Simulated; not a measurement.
**BFH₆O₃ (built from SMILES F.O.OBO): a barrier at many levels of theory**

Aim: the barrier and energy of one elementary step (B1–O6 formed, H2–H7 formed, H5–F8 formed, B1–H2 broken, H5–O6 broken, H7–F8 broken) from LDA up to coupled cluster, on fixed structures, to see where each rung fails.

Program: an electronic-structure code, Gaussian basis. Level of theory: single points in def2-TZVPP on PBE0-D4/def2-TZVP structures. These are calculated values, not measurements.

Levels: SPW92, PBE-D4, BLYP-D4, r2SCAN-D4, B97M-V, PBE0-D4, B3LYP-D4, r2SCAN0-D4, BHLYP-D4, CAM-B3LYP-D4, wB97X-V, wB97M-V, B2PLYP, PBE-QIDH, RPA on PBE, Hartree-Fock, MP2, CCSD, CCSD(T). The reference is CCSD(T) at the basis limit, from triple and quadruple zeta. Zero-point energies come from PBE0-D4 vibrations.

Cores are frozen in the correlated methods. B3LYP uses VWN-RPA correlation. B2PLYP carries no dispersion term here.

33 further runs of the same task are left out: 33 set aside as unsound or not needed.

## (1) The three structures

Charge 0, multiplicity 1. The folders r, ts and p hold the start, the saddle and the end; their coordinates stand in the first inputs.

```csv
pair,r (Å),ts (Å),p (Å)
B1–O6,2.627,1.536,1.386
H2–H7,2.841,0.949,0.747
H5–F8,1.960,1.249,0.947
B1–H2,1.191,1.441,3.900
H5–O6,0.967,1.106,1.638
H7–F8,0.952,1.218,2.672
```

## (2) wB97M-V/def2-TZVPP

Contents of r/in.yaml:

```yaml
crystal:
  periodic: [false, false, false]
  atoms:
    - {symbol: B, position_ang: [-0.025613, -0.181227, -1.102219]}
    - {symbol: H, position_ang: [1.087288, -0.588625, -1.219326]}
    - {symbol: O, position_ang: [-1.138910, -0.869440, -1.455312]}
    - {symbol: O, position_ang: [-0.195755, 1.138142, -0.728770]}
    - {symbol: H, position_ang: [0.742661, -0.227356, 1.668062]}
    - {symbol: O, position_ang: [0.289824, -1.026667, 1.364775]}
    - {symbol: H, position_ang: [0.668003, 1.591633, 0.553366]}
    - {symbol: F, position_ang: [1.124404, 1.674657, 1.385236]}
    - {symbol: H, position_ang: [-0.955628, -1.776306, -1.706283]}
    - {symbol: H, position_ang: [-1.126196, 1.386546, -0.702904]}
    - {symbol: H, position_ang: [-0.470078, -1.121356, 1.943271]}
basis:
  gaussian: {orbitals: def2-TZVPP}
hamiltonian: {xc: {name: wB97M-V}}
```

Contents of ts/in.yaml:

```yaml
crystal:
  periodic: [false, false, false]
  atoms:
    - {symbol: B, position_ang: [-0.420240, -0.025666, -0.372890]}
    - {symbol: H, position_ang: [0.779550, 0.722356, -0.649442]}
    - {symbol: O, position_ang: [-0.490748, -0.974851, -1.378663]}
    - {symbol: O, position_ang: [-1.454830, 0.891764, -0.268243]}
    - {symbol: H, position_ang: [0.878446, -0.202770, 1.298802]}
    - {symbol: O, position_ang: [-0.130321, -0.570252, 1.033789]}
    - {symbol: H, position_ang: [1.392301, 0.645614, 0.071560]}
    - {symbol: F, position_ang: [1.967948, 0.377901, 1.110586]}
    - {symbol: H, position_ang: [0.233324, -1.601779, -1.394032]}
    - {symbol: H, position_ang: [-1.952363, 0.963495, -1.084749]}
    - {symbol: H, position_ang: [-0.803068, -0.225812, 1.633181]}
basis:
  gaussian: {orbitals: def2-TZVPP}
hamiltonian: {xc: {name: wB97M-V}}
```

Contents of p/in.yaml:

```yaml
crystal:
  periodic: [false, false, false]
  atoms:
    - {symbol: B, position_ang: [-1.039077, -0.247769, -0.132637]}
    - {symbol: H, position_ang: [2.106481, 1.968408, -0.766841]}
    - {symbol: O, position_ang: [-0.352486, -0.913797, -1.089491]}
    - {symbol: O, position_ang: [-2.305166, 0.206736, -0.331700]}
    - {symbol: H, position_ang: [1.077275, -0.599617, 1.151254]}
    - {symbol: O, position_ang: [-0.451103, -0.011923, 1.100003]}
    - {symbol: H, position_ang: [2.223035, 1.318819, -0.417309]}
    - {symbol: F, position_ang: [1.846258, -1.028677, 0.802190]}
    - {symbol: H, position_ang: [0.538033, -1.168416, -0.816834]}
    - {symbol: H, position_ang: [-2.633670, 0.004027, -1.210533]}
    - {symbol: H, position_ang: [-1.009580, 0.472211, 1.711797]}
basis:
  gaussian: {orbitals: def2-TZVPP}
hamiltonian: {xc: {name: wB97M-V}}
```

No record of the launch command was kept for these runs.

Further steps of the session: CCSD(T)/def2-TZVPP; MP2/def2-QZVPP; Vibrations of the start structure; Vibrations of the end structure.

Before running it: what results should come out? Wanted: barrier, CCSD(T)/CBS; reverse barrier, CCSD(T)/CBS; step energy, CCSD(T)/CBS; barrier with zero-point energy; step energy with zero-point energy; imaginary mode at the saddle; largest T1 diagnostic.

**Answer**, as computed:

```
                          quantity          value
              barrier, CCSD(T)/CBS   123.4 kJ/mol
      reverse barrier, CCSD(T)/CBS   206.6 kJ/mol
          step energy, CCSD(T)/CBS   -83.2 kJ/mol
    barrier with zero-point energy   111.4 kJ/mol
step energy with zero-point energy  -100.5 kJ/mol
      imaginary mode at the saddle     1131i cm⁻¹
             largest T1 diagnostic          0.012
```

What this shows: Among the functionals B2PLYP lands nearest to CCSD(T)/CBS (-6.1 kJ/mol) and SPW92 farthest (-95.3 kJ/mol). Mean unsigned error by rung: LDA 95.3, GGA 33.5, meta-GGA 28.1, hybrid 18.5, range-separated hybrid 12.0, double hybrid 10.9 kJ/mol. PBE-D4 gives a barrier 44.9 kJ/mol too low, outside chemical accuracy (1 kcal/mol, 4.2 kJ/mol). Every functional without exact exchange puts the barrier too low, the usual mark of self-interaction error, which favours the spread-out density of a saddle. The barrier rises with the share of exact exchange, from BLYP-D4 through B3LYP-D4 to BHLYP-D4 (-22.2, -12.0, +8.0 kJ/mol). Hartree-Fock, with no correlation, is off by +66.3 kJ/mol. Zero-point motion lowers the barrier by 12.0 kJ/mol.

Timing: 173 of the runs behind this (inputs of 2 to 11 atoms) took 0.05 s to 2.4 min of wall time each (median 0.8 s), on 4 threads (processor not recorded). For example: CCSD(T)/def2-QZVPP (4 runs, 2 to 3 atoms), 0.15 to 0.75 s each; PBE0-D4/def2-TZVP relaxation (6 runs, 2 to 7 atoms), 0.1 to 6 s each; B3LYP-D4/def2-TZVPP (9 runs, 2 to 11 atoms), 0.1 to 1.8 s each; B97M-V/def2-TZVPP (9 runs, 2 to 11 atoms), 0.15 to 6.5 s each; CCSD(T)/def2-TZVPP (9 runs, 2 to 11 atoms), 0.1 s to 2.4 min each; PBE0-D4/def2-TZVP (2 runs, 11 atoms), 52 to 74 s each. This isn't a like-for-like benchmark. The program was a development build.
